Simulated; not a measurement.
# LiSnH3: a trial structure relaxed

The task: take a trial cell of LiSnH3 to zero force and stress.

Computed with an electronic-structure code (DFT PBE, scalar-relativistic, plane waves, PAW, unless a step's input says otherwise).

1 further run of the same task is left out (it didn't finish).

### 1 The starting structure

The structure is tetragonal, space group P4/nmm (No. 129). The conventional cell has a = 6.081 Å, b = 6.081 Å, c = 4.300 Å, α = 90.00°, β = 90.00°, γ = 90.00°. Around Li (site symmetry 4mm) lie 6 H at 2.08 to 2.22 Å. Around Sn (site symmetry -4m2) lie 12 H at 3.04 Å. H (site symmetry 2/m) is surrounded by 2 Li at 2.15 Å and 4 Sn at 3.04 Å. 

Coordinates:

```xyz
10
Lattice="6.0814 0.0000 0.0000 0.0000 6.0814 0.0000 0.0000 0.0000 4.3002" Properties=species:S:1:pos:R:3 pbc="T T T"
Li    3.0407    0.0000    0.0728
Li    0.0000    3.0407    4.2274
Sn    0.0000    0.0000    2.1501
Sn    3.0407    3.0407    2.1501
H     4.5610    4.5610    0.0000
H     4.5610    1.5203    0.0000
H     3.0407    0.0000    2.1501
H     1.5203    1.5203    0.0000
H     1.5203    4.5610    0.0000
H     0.0000    3.0407    2.1501
```

The cell is invented: perovskite family, tilts a0a0a0, antipolar shifts (P4/nmm, No. 129). Its size is a rough estimate.

### 2 Probe: one point on a coarse mesh

input.yaml reads:

```yaml
crystal:
  lattice:
    - [6.08135028, 0.0, 0.0]
    - [0.0, 6.08135028, 0.0]
    - [0.0, 0.0, 4.30016402]
  atoms:
    - { symbol: Li, position: [0.5, 0.0, 0.01692018] }
    - { symbol: Li, position: [0.0, 0.5, 0.98307982] }
    - { symbol: Sn, position: [0.0, 0.0, 0.5] }
    - { symbol: Sn, position: [0.5, 0.5, 0.5] }
    - { symbol: H, position: [0.75, 0.75, 0.0] }
    - { symbol: H, position: [0.75, 0.25, 0.0] }
    - { symbol: H, position: [0.5, 0.0, 0.5] }
    - { symbol: H, position: [0.25, 0.25, 0.0] }
    - { symbol: H, position: [0.25, 0.75, 0.0] }
    - { symbol: H, position: [0.0, 0.5, 0.5] }
basis:
  ecutwfc: 420
kpoints:
  mp_grid: { grid: [4, 4, 4] }
hamiltonian:
  xc: pbe
scf:
  occupations: { method: gaussian, width: 0.1 }
  lower_state_search: "off"
output:
  forces: true
  stress: true
  eigenvalues: true
```

Launch:

```sh
dft run input.yaml --threads 1 --pin off --max-ram 2048MiB --backend cpu --events-out ev --progress --plain --runs-dir out
```

Standard output, shortened:

```text
Warning: RAYON_NUM_THREADS=1 ignored (pool sized by the plan → 1); use --threads N
[...]
Pseudopotentials: kind: paw
Pseudopotential: Li, paw, valence charge 3, recommended cutoff 420 eV (normal), Li.paw
Pseudopotential: Sn, paw, valence charge 14, recommended cutoff 420 eV (normal), Sn.paw
Pseudopotential: H, paw, valence charge 1, recommended cutoff 420 eV (normal), H.paw
Functional definition: PBE
[...]
Crystal: 10 atoms, lattice volume = 159.032 Å³
Basis set: ecut = 420 eV, 3147 PW (Γ), exchange–correlation on 90×90×60 points (8 copies of the dense FFT grid, shifted against one another)
Bands: 30, of which v1, the nominal top of the filled ones, is band 20 counted from 1 (19 counted from 0)
Symmetry: 16 space group operations
[...]
Entropy (-TS):   -0.009568 eV (-0.957 meV/atom)
Fermi energy:    2.278073 eV
[...]
--- Forces (eV/Å), atoms counted from 1 ---
  atom   1  Li     0.00000000     0.00000000    -0.07119926
  atom   2  Li     0.00000000     0.00000000     0.07119926
  atom   3  Sn     0.00000000     0.00000000     0.00000000
  atom   4  Sn     0.00000000     0.00000000     0.00000000
  atom   5  H      0.00000000     0.00000000     0.00000000
  atom   6  H      0.00000000    -0.00000000     0.00000000
  atom   7  H      0.00000000     0.00000000     0.00480624
  atom   8  H      0.00000000     0.00000000     0.00000000
[...]
--- Stress (GPa, compression-positive) ---
       -9.190912       0.000000       0.000000
        0.000000      -9.190912       0.000000
        0.000000       0.000000      -9.091471
  P = ⅓ Tr σ = -9.1578 GPa (-91.578 kbar)
--- Band table (eV; the first three rows and the last of 18) ---
[...]
```

It took 6.8 s on 1 thread of Arm Neoverse V1, shared host; peak memory 0.4 GiB.

The probe gives pressure -9.2 GPa, largest force 0.07 eV/Å, gap on this mesh none (metal). A cheap, loose relaxation comes first.

(Continued in part 2 of 3.)
